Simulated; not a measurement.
Write a Python script for the program, Python API that makes a geometry optimisation of CHCl2NOSn, SMILES O=C=[N][SnH]([Cl])[Cl]. Settings: B3LYP, def2-SVP basis, multiplicity 1, D4 dispersion.

```xyz
7

O    -1.0100   -2.8068    0.0999
C    -0.1507   -1.9318    0.0063
N     0.7550   -1.0724   -0.0896
Sn    0.4202    0.9477   -0.0378
Cl   -1.0735    1.4554   -1.8543
Cl   -0.7326    1.4747    1.9918
H     1.8528    1.8652   -0.1620
```

Script `chcl2nosn.py`:
```python
# -*- coding: utf-8 -*-
"""Relax the CHCl2NOSn molecule."""

import itertools
import logging
import sys

import dft
from ase.data import atomic_numbers, covalent_radii
import numpy as np

logging.basicConfig(stream=sys.stdout, format="%(name)s: %(message)s")
logger = logging.getLogger("calc")
logger.setLevel(logging.INFO)

geometry = (
    dft.Crystal.molecule()
    .atom("O", [-1.01, -2.8068, 0.0999])
    .atom("C", [-0.1507, -1.9318, 0.0063])
    .atom("N", [0.755, -1.0724, -0.0896])
    .atom("Sn", [0.4202, 0.9477, -0.0378])
    .atom("Cl", [-1.0735, 1.4554, -1.8543])
    .atom("Cl", [-0.7326, 1.4747, 1.9918])
    .atom("H", [1.8528, 1.8652, -0.162])
)

model = (
    geometry.calculation()
    .basis(gaussian="def2-SVP")
    .functional("B3LYP", dispersion="d4")
)
symbols = [site.symbol for site in geometry.cartesian_sites]
start = np.array([site.position_ang for site in geometry.cartesian_sites], dtype=float)
r = model.relax(force_tolerance=0.01, max_steps=100).run().report
end = np.array(r["positions_ang"])

logger.info(f"E = {r['free_energy_ev']:.6f} eV = {r['free_energy_ev'] / 27.211386246:.7f} Ha")
print("converged:", r["converged"], " doubts:", r["published_state_doubts"] or "none")

# pairs closer than 1.2 times the sum of covalent radii, before or after
radius = [covalent_radii[atomic_numbers[s]] for s in symbols]
span = lambda where, i, j: np.linalg.norm(where[i] - where[j])
bonded = [(i, j) for i, j in itertools.combinations(range(len(symbols)), 2) if min(span(start, i, j), span(end, i, j)) < 1.2 * (radius[i] + radius[j])]
logger.info("pair        before    after (A)")
for i, j in bonded:
    print(f"{symbols[i]}{i}-{symbols[j]}{j}".ljust(10), f"{span(start, i, j):8.4f} {span(end, i, j):8.4f}")
with open("chcl2nosn_opt.xyz", "w") as handle:
    handle.write(f"{len(symbols)}\nrelaxed CHCl2NOSn\n")
    handle.writelines(f"{s:2s} {x:11.6f} {y:11.6f} {z:11.6f}\n" for s, (x, y, z) in zip(symbols, end))
```

```console
$ python chcl2nosn.py
calc: E = -35461.203562 eV = -1303.1751944 Ha
converged: True  doubts: none
calc: pair        before    after (A)
O0-C1        1.2300   1.1692
C1-N2        1.2522   1.2130
N2-Sn3       2.0483   2.0207
Sn3-Cl4      2.4059   2.3466
Sn3-Cl5      2.3929   2.3466
Sn3-H6       1.7057   1.6992
```

It writes `chcl2nosn_opt.xyz`:
```text
7
relaxed CHCl2NOSn
O    -0.763316   -3.007756    0.070266
C    -0.170523   -2.001600    0.014061
N     0.513802   -1.002115   -0.050469
Sn    0.352339    1.012049   -0.039470
Cl   -1.051473    1.614244   -1.820815
Cl   -0.720831    1.619805    1.956913
H     1.901201    1.697373   -0.176186
```

Notes:
- Total energies depend on the basis set; only differences at equal settings carry meaning.
- The end point is the stationary point reached from this start; no frequency run checks that it is a minimum, and the basis set is modest.
- def2 sets replace the cores of elements past krypton by effective core potentials.
- b3lyp holds the VWN-RPA fit, as in Gaussian; the form of ORCA and Turbomole is b3lyp5.
- Hardware and time: 48 s on 1 thread of Intel(R) Xeon(R) Platinum 8488C (Sapphire Rapids) (shared host), peak memory 0.36 GiB.

(A comment or docstring line of the script was reworded after the run, the code is as it ran; lines on the test bed's own set-up are left out of the output.)
